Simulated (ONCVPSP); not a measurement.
**An ONCV potential for fluorine, from input to tests**

Aim: build the potential from the settings below, then test how well it stands in for the atom: other configurations, scattering, ghost states and the plane-wave cutoff that it needs.

The numbers are computed with ONCVPSP 4.0.1 (PBEsol, scalar-relativistic, spin-unpolarised reference atom).

## (1) The atom and the settings

The settings as typed:

```
element                 : fluorine (F, Z = 9)
type                    : optimised norm-conserving Vanderbilt (ONCV)
frozen core             : [He]
valence charge          : 7
reference configuration : 2s2 2p5
partial waves           : 2s: rc 0.75 bohr, ncon 4, nbas 8, qcut 7.9 1/bohr, 2 projectors, debl 0.8 Ha; 2p: rc 1.25 bohr, ncon 4, nbas 7, qcut 11.1 1/bohr, 2 projectors, debl 0.4 Ha; d scattering state at 0.23 Ha: rc 1.10 bohr, ncon 4, nbas 7, qcut 8 1/bohr, 2 projectors, debl 2.7 Ha
local potential         : polynomial inside 0.60 bohr (lpopt 5, dvloc0 1 Ha)
core correction         : Teter function, parameters optimised by the program
```

An earlier all-electron run gives the scale for the radii.

All-electron outer shells of the reference configuration (PBEsol, scalar-relativistic, ld1.x):

| shell | level (eV) | outermost node (bohr) | outermost maximum (bohr) |
| --- | --- | --- | --- |
| 1s | -661.16 | – | 0.11 |
| 2s | -29.72 | 0.24 | 0.76 |
| 2p | -11.05 | – | 0.71 |

## (2) Generation

F.dat

```
# ATOM AND REFERENCE CONFIGURATION
# atsym  z   nc   nv     iexc    psfile
  F 9.00    1    2  -116133      upf
#
#   n    l    f
    1    0    2.00
    2    0    2.00
    2    1    5.00
#
# PSEUDOPOTENTIAL AND OPTIMIZATION
# lmax
    2
#
#   l,   rc,      ep,       ncon, nbas, qcut
    0    0.75    0.00    4    8    7.90
    1    1.25    0.00    4    7   11.10
    2    1.10    0.23    4    7    8.00
#
# LOCAL POTENTIAL
# lloc, lpopt,  rc(5),   dvloc0
    4    5    0.60    1.00
#
# VANDERBILT-KLEINMAN-BYLANDER PROJECTORs
# l, nproj, debl
    0    2    0.80
    1    2    0.40
    2    2    2.70
#
# MODEL CORE CHARGE
# icmod, fcfact, rcfact
    4    0.65    0.00
#
# LOG DERIVATIVE ANALYSIS
# epsh1, epsh2, depsh
   -3.00    5.00    0.02
#
# OUTPUT GRID
# rlmax, drl
    6.00    0.01
#
# TEST CONFIGURATIONS
# ncnf
    4
# nvcnf
#   n    l    f
    2
    2    0    2.00
    2    1    4.00
#
    2
    2    0    2.00
    2    1    3.00
#
    2
    2    0    2.00
    2    1    2.00
#
    2
    2    0    2.00
    2    1    4.50
#
```

Started as:

```console
$ oncvpsp.x < F.dat > F.out
```

The output, F.out (without the consistency checks and plot data):

```text
ONCVPSP  (Optimized Norm-Conservinng Vanderbilt PSeudopotential)
scalar-relativistic version 4.0.1

#   n    l    f        energy (Ha)
    1    0    2.00    -2.4297297E+01
    2    0    2.00    -1.0922101E+00
    2    1    5.00    -4.0614829E-01

Reference configufation results
  iterations    20
  all-electron total energy (Ha)   -9.94479506D+01

Begin loop to  construct optimized pseudo wave functions
and semi-local pseudopoentials for all angular momenta

WARNING wellstate: negative energy specified for n= 3 l=  0
WARNING scattering state with energy  0.25000000
WARNING will be used for the first projector

   Wellstate for l =  0  n =  3
     eigenvalue =   0.2500
     asymptotic potential =   0.7500
     half-point radius =  4.7452

Calculating optimized projector #   1

 for l=   0

    Fraction of norm inside rc  0.323249
    Optimizing pswf for qcut=   7.90 a_B^-1,  ecut=  31.24 Ha
    Residual kinetic energy error=  1.03D-02 Ha

    Energy error per electron        Cutoff
         Ha          eV             Ha
         0.01000     0.27211       31.49
         0.00100     0.02721      219.98
         0.00010     0.00272      304.20
         0.00001     0.00027      394.91

Calculating optimized projector #   2

 for l=   0

    Fraction of norm inside rc  0.034207
    Optimizing pswf for qcut=   7.90 a_B^-1,  ecut=  31.24 Ha
    Residual kinetic energy error=  1.41D-03 Ha

    Energy error per electron        Cutoff
         Ha          eV             Ha
         0.01000     0.27211       13.36
         0.00100     0.02721       33.76
         0.00010     0.00272      145.75
         0.00001     0.00027      396.96

WARNING wellstate: negative energy specified for n= 3 l=  1
WARNING scattering state with energy  0.25000000
WARNING will be used for the first projector

   Wellstate for l =  1  n =  3
     eigenvalue =   0.2500
     asymptotic potential =   0.7500
     half-point radius =  6.3965

Calculating optimized projector #   1

 for l=   1

    Fraction of norm inside rc  0.677547
    Optimizing pswf for qcut=  11.11 a_B^-1,  ecut=  61.76 Ha
    Residual kinetic energy error=  1.48D-06 Ha

    Energy error per electron        Cutoff
         Ha          eV             Ha
         0.01000     0.27211       34.06
         0.00100     0.02721       43.59
         0.00010     0.00272       51.07
         0.00001     0.00027       56.93

Calculating optimized projector #   2

 for l=   1

    Fraction of norm inside rc  0.057549
    Optimizing pswf for qcut=  11.11 a_B^-1,  ecut=  61.76 Ha
    Residual kinetic energy error=  3.69D-07 Ha

    Energy error per electron        Cutoff
         Ha          eV             Ha
         0.01000     0.27211       24.50
         0.00100     0.02721       36.48
         0.00010     0.00272       46.04
         0.00001     0.00027       53.43

   Wellstate for l =  2  n =  3
     eigenvalue =   0.2300
     asymptotic potential =   0.7300
     half-point radius = 10.1793

   Wellstate for l =  2  n =  4
     eigenvalue =   2.9300
     asymptotic potential =   3.4300
     half-point radius =  2.7327

Calculating optimized projector #   1

 for l=   2

    Fraction of norm inside rc  0.000418
    Optimizing pswf for qcut=   8.01 a_B^-1,  ecut=  32.07 Ha
    Residual kinetic energy error=  5.81D-07 Ha

    Energy error per electron        Cutoff
         Ha          eV             Ha
         0.01000     0.27211        0.64
         0.00100     0.02721        1.95
         0.00010     0.00272        7.60
         0.00001     0.00027       18.18

Calculating optimized projector #   2

 for l=   2

    Fraction of norm inside rc  0.105551
    Optimizing pswf for qcut=   8.01 a_B^-1,  ecut=  32.07 Ha
    Residual kinetic energy error=  5.45D-04 Ha

    Energy error per electron        Cutoff
         Ha          eV             Ha
         0.01000     0.27211       17.72
         0.00100     0.02721       29.17
         0.00010     0.00272       39.97
         0.00001     0.00027       80.33

Construct Vanderbilt / Kleinmman-Bylander projectors

B matrix Hermiticity error, ll=   0
   1   2    5.9632E-05

  Orthonormal projector coefficients  1.7787E+02  1.0585E+01

B matrix Hermiticity error, ll=   1
   1   2    2.3470E-05

  Orthonormal projector coefficients -3.4317E+00 -1.6244E+00

B matrix Hermiticity error, ll=   2
   1   2    3.1229E-06

  Orthonormal projector coefficients -1.0021E+01 -2.9206E+00

Model core correction analysis
  based on d2Exc/dn_idn_j

d2excae - all-electron derivatives

   -5.397148D-02   -4.678444D-02
   -4.678586D-02   -4.581558D-02

d2excps - pseudofunction derivatives with no core correction

   -5.336816D-02   -4.898492D-02
   -4.898591D-02   -4.726502D-02

rms 2nd derivative error    1.742641E-03

rmatch, rhocmatch    0.3296   18.0626

Coarse scan for minimum error
  matrix elements: rms 2nd-derivative errors (mHa)
  column index : amplitude prefactor to rhocmatch
  row index : scale prefactor to rmatch

         1.500  2.000  2.500  3.000  3.500  4.000  4.500  5.000  5.500  6.000

  1.0    1.739  1.759  1.781  1.800  1.816  1.829  1.839  1.847  1.853  1.858
  1.1    1.664  1.678  1.698  1.717  1.734  1.747  1.758  1.766  1.773  1.778
  1.2    1.582  1.587  1.603  1.619  1.633  1.643  1.651  1.657  1.661  1.662
  1.3    1.499  1.495  1.503  1.513  1.520  1.525  1.527  1.527  1.525  1.522
  1.4    1.420  1.408  1.408  1.410  1.410  1.407  1.403  1.398  1.391  1.384
  1.5    1.351  1.336  1.333  1.331  1.328  1.324  1.319  1.314  1.310  1.306
  1.6    1.299  1.295  1.302  1.310  1.318  1.326  1.336  1.347  1.360  1.375
  1.7    1.278  1.307  1.345  1.385  1.425  1.467  1.510  1.556  1.603  1.652
  1.8    1.305  1.393  1.489  1.583  1.675  1.767  1.859  1.951  2.043  2.134
  1.9    1.395  1.569  1.741  1.905  2.063  2.215  2.362  2.506  2.647  2.784

Nelder-Mead iteration
 converged in  45 steps
amplitude prefactor, scale prefactor
    0.1471    3.1337

Optimized Teter model core charge

d2excps - pseudofunction derivatives with core correction

   -5.200255D-02   -4.779142D-02
   -4.779212D-02   -4.614061D-02

rms 2nd derivative error    1.225652E-03

Pseudoatom total energy  -23.970902

Diagnostic tests using Vanderbilt-Kleinman-Bylander pseudopotentials
  1 or more projectors used as specified by nproj input data

   l    rcore       rmatch      e in        delta e   norm test  slope test

   0   0.7525286   0.7753770  -1.0922101  -0.0000305   1.0000621   1.0006221
   0   0.7525286   0.7753770   0.2500000   0.0000150   1.0002137   1.0002137

   1   1.2512710   1.2892623  -0.4061483  -0.0000054   1.0000497   1.0000630
   1   1.2512710   1.2892623   0.2500000  -0.0000022   1.0001050   1.0001050

   2   1.1035545   1.1370608   0.2300000   0.0000169   1.0000570   1.0000570
   2   1.1035545   1.1370608   2.9300000   0.0000552   1.0001297   1.0001297

 Testing for bound ghosts
   n   l    E NL Schr. Eq   E Basis Diag.   E Cutoff

   1   0       -1.092241       -1.017260    460.12

   2   1       -0.406154       -0.399248    141.71

 Testing for highly-localized positive-energy ghosts
       l    <radius>/rc     E Basis Diag.   E Cutoff

       0        0.344295      486.638759    460.12  WARNING - GHOST(+)

Test configuration 0

   n   l     f        eae           eps        diff
   1   0  2.0000  -24.29729709
   2   0  2.0000   -1.09221012   -1.09224062   -3.05D-05
   2   1  5.0000   -0.40614829   -0.40615368   -5.39D-06

    Total energies and differences
      AE_ref= -9.94479506D+01  AE_tst= -9.94479506D+01  dif=  0.00D+00
      PS_ref= -2.39709023D+01  PS_tst= -2.39709023D+01  dif= -3.55D-15
      PSP excitation error=  3.55D-15

Test configuration 1

   n   l     f        eae           eps        diff
   1   0  2.0000  -25.05871057
   2   0  2.0000   -1.73391728   -1.73443307   -5.16D-04
   2   1  4.0000   -1.03707069   -1.03549276    1.58D-03

    Total energies and differences
      AE_ref= -9.94479506D+01  AE_tst= -9.87380723D+01  dif=  7.10D-01
      PS_ref= -2.39709023D+01  PS_tst= -2.32615422D+01  dif=  7.09D-01
      PSP excitation error=  5.18D-04

Test configuration 2

   n   l     f        eae           eps        diff
   1   0  2.0000  -26.01773783
   2   0  2.0000   -2.48991970   -2.48955792    3.62D-04
   2   1  3.0000   -1.79621314   -1.78891563    7.30D-03

    Total energies and differences
      AE_ref= -9.94479506D+01  AE_tst= -9.73313756D+01  dif=  2.12D+00
      PS_ref= -2.39709023D+01  PS_tst= -2.18587408D+01  dif=  2.11D+00
      PSP excitation error=  4.41D-03

Test configuration 3

   n   l     f        eae           eps        diff
   1   0  2.0000  -27.15917811
   2   0  2.0000   -3.34176194   -3.33721735    4.54D-03
   2   1  2.0000   -2.66750771   -2.64688699    2.06D-02

    Total energies and differences
      AE_ref= -9.94479506D+01  AE_tst= -9.51084546D+01  dif=  4.34D+00
      PS_ref= -2.39709023D+01  PS_tst= -1.96488932D+01  dif=  4.32D+00
      PSP excitation error=  1.75D-02

Test configuration 4

   n   l     f        eae           eps        diff
   1   0  2.0000  -24.65183087
   2   0  2.0000   -1.39705573   -1.39739944   -3.44D-04
   2   1  4.5000   -0.70409978   -0.70364827    4.52D-04

    Total energies and differences
      AE_ref= -9.94479506D+01  AE_tst= -9.91719592D+01  dif=  2.76D-01
      PS_ref= -2.39709023D+01  PS_tst= -2.36949819D+01  dif=  2.76D-01
      PSP excitation error=  7.10D-05
```

Wall time 4.5 s (1 thread of Intel Xeon 6975P-C, shared host).

The projector energies used in the s channel were -1.092, 0.250 Ha; the program set a typed value aside. The projector energies used in the p channel were -0.406, 0.250 Ha; the program set a typed value aside.

All-electron and pseudo partial waves u(r) = r·R(r), from the program's wave files:

| r (bohr) | 2s AE | 2s PS | 2p AE | 2p PS |
| --- | --- | --- | --- | --- |
| 0.062 | -0.4187 | 0.0848 | 0.0626 | 0.0256 |
| 0.125 | -0.4134 | 0.1700 | 0.1955 | 0.1003 |
| 0.188 | -0.2222 | 0.2607 | 0.3454 | 0.2142 |
| 0.250 | 0.0251 | 0.3610 | 0.4846 | 0.3507 |
| 0.312 | 0.2709 | 0.4680 | 0.6050 | 0.4956 |
| 0.375 | 0.4913 | 0.5755 | 0.7048 | 0.6359 |
| 0.438 | 0.6715 | 0.6816 | 0.7819 | 0.7567 |
| 0.500 | 0.8077 | 0.7878 | 0.8370 | 0.8485 |
| 0.562 | 0.9060 | 0.8880 | 0.8741 | 0.9107 |
| 0.625 | 0.9719 | 0.9655 | 0.8959 | 0.9447 |
| 0.688 | 1.0091 | 1.0084 | 0.9046 | 0.9540 |
| 0.750 | 1.0230 | 1.0229 | 0.9029 | 0.9451 |
| 0.812 | 1.0193 | 1.0192 | 0.8931 | 0.9246 |
| 0.875 | 1.0015 | 1.0014 | 0.8769 | 0.8971 |
| 0.938 | 0.9732 | 0.9732 | 0.8558 | 0.8669 |
| 1.000 | 0.9381 | 0.9380 | 0.8315 | 0.8366 |
| 1.062 | 0.8979 | 0.8979 | 0.8049 | 0.8066 |
| 1.125 | 0.8538 | 0.8538 | 0.7762 | 0.7765 |
| 1.188 | 0.8079 | 0.8078 | 0.7464 | 0.7464 |
| 1.250 | 0.7620 | 0.7619 | 0.7167 | 0.7166 |
| 1.312 | 0.7162 | 0.7162 | 0.6868 | 0.6867 |
| 1.375 | 0.6705 | 0.6705 | 0.6566 | 0.6566 |
| 1.438 | 0.6261 | 0.6261 | 0.6269 | 0.6269 |
| 1.500 | 0.5840 | 0.5839 | 0.5983 | 0.5982 |
| 1.562 | 0.5436 | 0.5436 | 0.5703 | 0.5703 |
| 1.625 | 0.5046 | 0.5046 | 0.5428 | 0.5428 |

Densities times 4π (e/bohr³); a dash where the program caps the true core:

| r (bohr) | pseudo valence | true core | model core |
| --- | --- | --- | --- |
| 0.062 | 4.59 | – | 2.626 |
| 0.188 | 10.33 | – | 2.392 |
| 0.312 | 17.11 | 24.32 | 1.986 |
| 0.438 | 19.77 | 3.037 | 1.489 |
| 0.562 | 18.12 | 0.4087 | 1.012 |
| 0.688 | 13.91 | 0.05473 | 0.61 |
| 0.812 | 9.635 | 0.007716 | 0.327 |
| 0.938 | 6.424 | 0.001076 | 0.1497 |
| 1.062 | 4.315 | 0.000158 | 0.05806 |
| 1.188 | 2.899 | 2.283e-05 | 0.01741 |
| 1.312 | 1.966 | 3.435e-06 | 0.003671 |
| 1.438 | 1.33 | 5.376e-07 | 0.0003456 |
| 1.562 | 0.9091 | 1e-07 | 2.251e-06 |

## (3) Transferability, from the output's test configurations

Excitation and ionisation energies from 2s2 2p5, with the error of the potential.

```tsv
valence configuration	charge	ΔE all-electron (eV)	error AE − PS (meV)
2s2 2p4	+1	19.317	+14
2s2 2p3	+2	57.595	+120
2s2 2p2	+3	118.084	+476
2s2 2p4.5	+0.5	7.510	+1.9
```

## (4) Scattering by logarithmic derivatives

Taken from the files of the generation run. The phase is arctan(r·R′/R) of the radial function R, unwrapped, with energies in Ha. A pole is an energy at which the radial function vanishes at the test radius. The pseudo phase is shifted by a multiple of π to meet the all-electron one at the reference energy. Levels narrower than the energy grid can be missing from the poles. The last column is the largest difference on the grid between −0.5 and +0.5 Ha.

| channel | radius (bohr) | reference (Ha) | poles AE | poles PS | window around the reference with phases within 0.05 rad (Ha) | largest difference near zero (rad) |
| --- | --- | --- | --- | --- | --- | --- |
| s | 0.76 | -1.09 | none | none | the whole range | 0.000 |
| p | 1.27 | -0.41 | 0.77 | 0.77 | the whole range | 0.000 |
| d | 1.12 | 0.23 | none | none | the whole range | 0.000 |

Phases (rad) along the scan:

| E (Ha) | s AE | s PS | p AE | p PS |
| --- | --- | --- | --- | --- |
| -2.98 | -0.185 | -0.185 | 1.017 | 1.017 |
| -2.54 | -0.342 | -0.342 | 0.917 | 0.917 |
| -2.10 | -0.491 | -0.491 | 0.755 | 0.755 |
| -1.66 | -0.626 | -0.626 | 0.464 | 0.464 |
| -1.22 | -0.747 | -0.747 | -0.060 | -0.060 |
| -0.78 | -0.852 | -0.852 | -0.701 | -0.701 |
| -0.34 | -0.942 | -0.942 | -1.127 | -1.127 |
| 0.10 | -1.019 | -1.019 | -1.364 | -1.364 |
| 0.54 | -1.086 | -1.086 | -1.512 | -1.512 |
| 0.98 | -1.144 | -1.144 | -1.620 | -1.620 |
| 1.42 | -1.194 | -1.194 | -1.712 | -1.712 |
| 1.86 | -1.238 | -1.238 | -1.804 | -1.804 |
| 2.30 | -1.277 | -1.277 | -1.907 | -1.907 |
| 2.74 | -1.311 | -1.311 | -2.041 | -2.041 |
| 3.18 | -1.342 | -1.342 | -2.238 | -2.238 |
| 3.62 | -1.370 | -1.370 | -2.554 | -2.554 |
| 4.06 | -1.395 | -1.395 | -3.039 | -3.040 |
| 4.50 | -1.418 | -1.418 | -3.566 | -3.567 |
| 4.94 | -1.439 | -1.440 | -3.937 | -3.937 |

## (5) Plane-wave cutoff and ghosts

From the same output: the cutoffs (Ha) at which the residual kinetic energy of the hardest occupied pseudo-wave falls to 1 and 0.1 mHa per electron are 220 Ha and 304 Ha.

The program's own ghost test: no bound ghost flagged; GHOST(+) flagged for s at 13242.1 eV.

Cutoff (Ha) at which the first wave of each channel reaches a given error (Ha per electron):

| error | s | p | d |
| --- | --- | --- | --- |
| 1.0e-02 | 31.5 | 34.1 | 0.6 |
| 3.2e-03 | 72.5 | 39.1 | 1.0 |
| 1.0e-03 | 220.0 | 43.6 | 1.9 |
| 3.2e-04 | 277.0 | 47.5 | 4.1 |
| 1.0e-04 | 304.2 | 51.1 | 7.6 |
| 3.2e-05 | 326.0 | 54.1 | 12.6 |
| 1.0e-05 | 394.9 | 56.9 | 18.2 |

## (6) Outcome

| quantity | value |
| --- | --- |
| cutoffs for 1 and 0.1 mHa per electron, occupied waves | 220 Ha and 304 Ha |
| bound ghosts | none found |
| GHOST(+) flags | none at low energy (1 near or above the test basis's cutoff) |
| largest test error (AE − PS) | +476 meV, for 2s2 2p2 |
| largest phase difference near zero energy, channels read | 0.000 rad |
| rms error of d²Exc/dn², without and with the model core | 1.74 and 1.23 mHa |
| projector energies reset by the program | s: -1.092, 0.250 Ha; p: -0.406, 0.250 Ha |

In words: The worst unpolarised test, 2s2 2p2, is off by 476 meV on 118.1 eV; by total energies transferability rates as poor. That test lies far up in energy; among those under 40 eV, nearer to bonding, the largest error is 14 meV. By its cutoff, 220 Ha for the looser tolerance, it is very hard. At the looser tolerance the 2s wave is the slowest; 2p needs 44 Ha. The program's ghost test flags no bound state. Near zero energy the phases of the channels with partial waves agree within 0.001 rad.
